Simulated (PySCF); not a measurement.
# CH₆ClGaSi: core binding energies at several levels of theory, part 3 of 3

PySCF 2.14.0. Atoms count from 0. Earlier steps stand in the parts before.

## 10. Core-electron binding energies: SCAN, non-relativistic

Job settings and geometry (Å):

```
{"job": {"kind": "xps", "x2c": false}, "charge": 0, "multiplicity": 1}
Cl    -0.270995    -2.133076     0.257677
Si    -1.322174    -0.347182    -0.277448
C     -0.022263     0.957609    -0.173835
Ga     1.595160    -0.082315     0.416532
H     -2.428405    -0.242994     0.713696
H     -1.868658    -0.621199    -1.635081
H     -0.285731     1.728378     0.566272
H      0.151333     1.430574    -1.152262
H      1.905502    -0.138161     1.952886
H      2.595778    -0.568185    -0.689025
```

Level: delta-SCF UKS SCAN, pcX-2 on the ionised atom, pcseg-1 elsewhere, non-relativistic.

Output:

```text
ground state, core basis on atom 0 (Cl), 149 functions
  cycle   1  E = -2715.97150689  |g| = 6.73e-01
  cycle   2  E = -2715.91088389  |g| = 6.56e-01
  cycle   3  E = -2716.02520309  |g| = 1.98e-01
  cycle   4  E = -2716.03569254  |g| = 6.17e-02
  cycle   5  E = -2716.03668111  |g| = 1.46e-02
  cycle   6  E = -2716.03672356  |g| = 3.15e-03
  cycle   7  E = -2716.03672482  |g| = 9.06e-04
  cycle   8  E = -2716.03672313  |g| = 3.11e-04
  E(ground) = -2716.31285255 Eh
hole in Cl 1s of atom 0
  cycle   1  E = -2611.20631539  |g| = 5.42e+00
  cycle   2  E = -2611.63466758  |g| = 2.15e+00
  cycle   3  E = -2612.13924582  |g| = 7.71e-01
  cycle   4  E = -2612.39643888  |g| = 2.82e-01
  cycle   5  E = -2612.43243233  |g| = 1.45e-01
  cycle   6  E = -2612.44412527  |g| = 2.15e-02
  cycle   7  E = -2612.44432383  |g| = 5.28e-03
  cycle   8  E = -2612.44434197  |g| = 2.16e-03
  cycle   9  E = -2612.44434366  |g| = 4.71e-04
  E(ion) = -2612.73044531 Eh   <S^2> = 0.7522   hole on atom = 1.000   binding energy = 2818.621 eV
hole in Cl 2p of atom 0
  cycle   1  E = -2707.96344308  |g| = 1.70e+00
  cycle   2  E = -2707.94069564  |g| = 1.27e+00
  cycle   3  E = -2708.39011846  |g| = 2.57e-01
  cycle   4  E = -2708.41738011  |g| = 1.57e-01
  cycle   5  E = -2708.43150582  |g| = 4.54e-02
  cycle   6  E = -2708.43270883  |g| = 8.91e-03
  cycle   7  E = -2708.43275388  |g| = 4.25e-03
  cycle   8  E = -2708.43276162  |g| = 6.70e-04
  cycle   9  E = -2708.43276190  |g| = 1.90e-04
  E(ion) = -2708.71865999 Eh   <S^2> = 0.7517   hole on atom = 1.001   binding energy = 206.649 eV
  2p3/2 = 206.076 eV   2p1/2 = 207.702 eV
ground state, core basis on atom 1 (Si), 149 functions
  cycle   1  E = -2716.05117646  |g| = 3.49e-02
  cycle   2  E = -2716.05105098  |g| = 3.44e-02
  cycle   3  E = -2716.05138540  |g| = 8.55e-03
  cycle   4  E = -2716.05140654  |g| = 3.55e-03
  cycle   5  E = -2716.05140780  |g| = 7.94e-04
  cycle   6  E = -2716.05140853  |g| = 9.31e-05
  E(ground) = -2716.30537000 Eh
hole in Si 1s of atom 1
  cycle   1  E = -2647.24713087  |g| = 4.32e+00
  cycle   2  E = -2645.86328236  |g| = 2.47e+00
  cycle   3  E = -2644.22672358  |g| = 1.81e+00
  cycle   4  E = -2648.21062848  |g| = 3.48e-01
  cycle   5  E = -2648.26904824  |g| = 2.30e-01
  cycle   6  E = -2648.29672422  |g| = 9.96e-02
  cycle   7  E = -2648.30256368  |g| = 2.31e-02
  cycle   8  E = -2648.30289485  |g| = 6.53e-03
  cycle   9  E = -2648.30291949  |g| = 1.95e-03
  cycle  10  E = -2648.30292446  |g| = 9.84e-04
  cycle  11  E = -2648.30292426  |g| = 2.00e-04
  E(ion) = -2648.56208797 Eh   <S^2> = 0.7526   hole on atom = 1.000   binding energy = 1843.389 eV
hole in Si 2p of atom 1
  cycle   1  E = -2711.73761258  |g| = 1.23e+00
  cycle   2  E = -2710.16988645  |g| = 1.59e+00
  cycle   3  E = -2711.80034851  |g| = 5.53e-01
  cycle   4  E = -2712.06054961  |g| = 8.55e-02
  cycle   5  E = -2712.06458827  |g| = 5.34e-02
  cycle   6  E = -2712.06621989  |g| = 1.58e-02
  cycle   7  E = -2712.06635525  |g| = 5.45e-03
  cycle   8  E = -2712.06637603  |g| = 1.58e-03
  cycle   9  E = -2712.06637784  |g| = 6.30e-04
  cycle  10  E = -2712.06637688  |g| = 1.78e-04
  E(ion) = -2712.32985804 Eh   <S^2> = 0.7521   hole on atom = 1.003   binding energy = 108.179 eV
  2p3/2 = 107.887 eV   2p1/2 = 108.512 eV
ground state, core basis on atom 2 (C), 138 functions
  cycle   1  E = -2716.01350299  |g| = 4.23e-02
  cycle   2  E = -2716.01349012  |g| = 2.11e-02
  cycle   3  E = -2716.01355283  |g| = 1.48e-02
  cycle   4  E = -2716.01361426  |g| = 3.24e-03
  cycle   5  E = -2716.01361642  |g| = 6.01e-04
  cycle   6  E = -2716.01361737  |g| = 8.62e-05
  E(ground) = -2716.30798478 Eh
hole in C 1s of atom 2
  cycle   1  E = -2704.77632388  |g| = 1.51e+00
  cycle   2  E = -2703.97069472  |g| = 1.88e+00
  cycle   3  E = -2705.31092343  |g| = 3.45e-01
  cycle   4  E = -2705.35631011  |g| = 1.30e-01
  cycle   5  E = -2705.36548766  |g| = 4.76e-02
  cycle   6  E = -2705.36684492  |g| = 6.48e-03
  cycle   7  E = -2705.36687333  |g| = 3.02e-03
  cycle   8  E = -2705.36687777  |g| = 9.07e-04
  cycle   9  E = -2705.36687937  |g| = 3.55e-04
  E(ion) = -2705.65984016 Eh   <S^2> = 0.7686   hole on atom = 1.000   binding energy = 289.751 eV
```

It took 22 s on 1 thread of Arm Neoverse V2, shared host; peak memory 0.46 GiB.

The holes in one table. −ε is the ground-state orbital energy:

| hole | stands for | environment | ΔSCF (eV; 2p as the shell's mean) | −ε (eV) | ⟨S²⟩ |
| --- | --- | --- | --- | --- | --- |
| Cl1s on Cl0 | Cl0 | chlorine bonded to Si | 2818.62 | 2754.0 | 0.752 |
| Cl2p on Cl0 | Cl0 | chlorine bonded to Si | 206.62 | 193.7 | 0.752 |
| Si1s on Si1 | Si1 | silicon bonded to C, Cl, 2 H | 1843.39 | 1790.5 | 0.753 |
| Si2p on Si1 | Si1 | silicon bonded to C, Cl, 2 H | 108.10 | 97.4 | 0.752 |
| C1s on C2 | C2 | sp3 CH2 bonded to Ga and Si | 289.75 | 273.5 | 0.769 |

With the spin-orbit splitting: Cl0 2p3/2 206.08, 2p1/2 207.70 eV; Si1 2p3/2 107.89, 2p1/2 108.51 eV. The table gives each 2p level as the mean over the whole 2p shell (two parts 2p3/2, one part 2p1/2), which differs a little from the single hole in the log.

## 11. Outcome

This closing draws on all 3 parts.

| quantity | value |
| --- | --- |
| point group | Cs |
| rotational constants (main isotopes) | 4.00, 1.92, 1.36 GHz |
| Cl1s binding energies, SCAN/pcX-2 | Cl0 2828.64 eV |
| Cl2p binding energies, SCAN/pcX-2 | Cl0 206.60 eV |
| Si1s binding energies, SCAN/pcX-2 | Si1 1847.73 eV |
| Si2p binding energies, SCAN/pcX-2 | Si1 108.05 eV |
| C1s binding energies, SCAN/pcX-2 | C2 289.86 eV |
| Cl1s binding energies, B3LYP/pcX-2 | Cl0 2826.18 eV |
| Cl2p binding energies, B3LYP/pcX-2 | Cl0 206.18 eV |
| Si1s binding energies, B3LYP/pcX-2 | Si1 1846.35 eV |
| Si2p binding energies, B3LYP/pcX-2 | Si1 107.99 eV |
| C1s binding energies, B3LYP/pcX-2 | C2 289.87 eV |
| Cl1s binding energies, PBE0/pcX-2 | Cl0 2825.58 eV |
| Cl2p binding energies, PBE0/pcX-2 | Cl0 206.01 eV |
| Si1s binding energies, PBE0/pcX-2 | Si1 1845.53 eV |
| Si2p binding energies, PBE0/pcX-2 | Si1 107.67 eV |
| C1s binding energies, PBE0/pcX-2 | C2 289.41 eV |
| Cl1s binding energies, PBE/pcX-2 | Cl0 2824.11 eV |
| Cl2p binding energies, PBE/pcX-2 | Cl0 205.56 eV |
| Si1s binding energies, PBE/pcX-2 | Si1 1844.31 eV |
| Si2p binding energies, PBE/pcX-2 | Si1 107.27 eV |
| C1s binding energies, PBE/pcX-2 | C2 289.06 eV |
| Cl1s binding energies, HF/pcX-2 | Cl0 2829.65 eV |
| Cl2p binding energies, HF/pcX-2 | Cl0 206.12 eV |
| Si1s binding energies, HF/pcX-2 | Si1 1848.77 eV |
| Si2p binding energies, HF/pcX-2 | Si1 107.62 eV |
| C1s binding energies, HF/pcX-2 | C2 289.54 eV |
| Cl1s binding energies, SCAN/pcX-1 | Cl0 2828.67 eV |
| Cl2p binding energies, SCAN/pcX-1 | Cl0 206.70 eV |
| Si1s binding energies, SCAN/pcX-1 | Si1 1847.82 eV |
| Si2p binding energies, SCAN/pcX-1 | Si1 108.24 eV |
| C1s binding energies, SCAN/pcX-1 | C2 289.88 eV |
| Cl1s binding energies, SCAN/def2-TZVP | Cl0 2832.81 eV |
| Cl2p binding energies, SCAN/def2-TZVP | Cl0 207.16 eV |
| Si1s binding energies, SCAN/def2-TZVP | Si1 1851.57 eV |
| Si2p binding energies, SCAN/def2-TZVP | Si1 108.28 eV |
| C1s binding energies, SCAN/def2-TZVP | C2 290.34 eV |
| Cl1s binding energies, SCAN/pcX-2, non-relativistic | Cl0 2818.62 eV |
| Cl2p binding energies, SCAN/pcX-2, non-relativistic | Cl0 206.62 eV |
| Si1s binding energies, SCAN/pcX-2, non-relativistic | Si1 1843.39 eV |
| Si2p binding energies, SCAN/pcX-2, non-relativistic | Si1 108.10 eV |
| C1s binding energies, SCAN/pcX-2, non-relativistic | C2 289.75 eV |

What this shows: Single values in the summary come from the first sound run of each kind (SCAN/pcX-2), which need not be the best level. The start of the PBE0/def2-SVP relaxation was shaken at random by about 0.01 Å, so part of the energy gained, and of the first lengths quoted, undoes that. The optimisation took 8 steps and gained 0.308 eV; among the close pairs (by a distance rule), Cl0–Ga3 changed most, from 2.367 to 2.777 Å. The frame itself reshapes: Cl0···Ga3 goes from 2.37 to 2.78 Å.
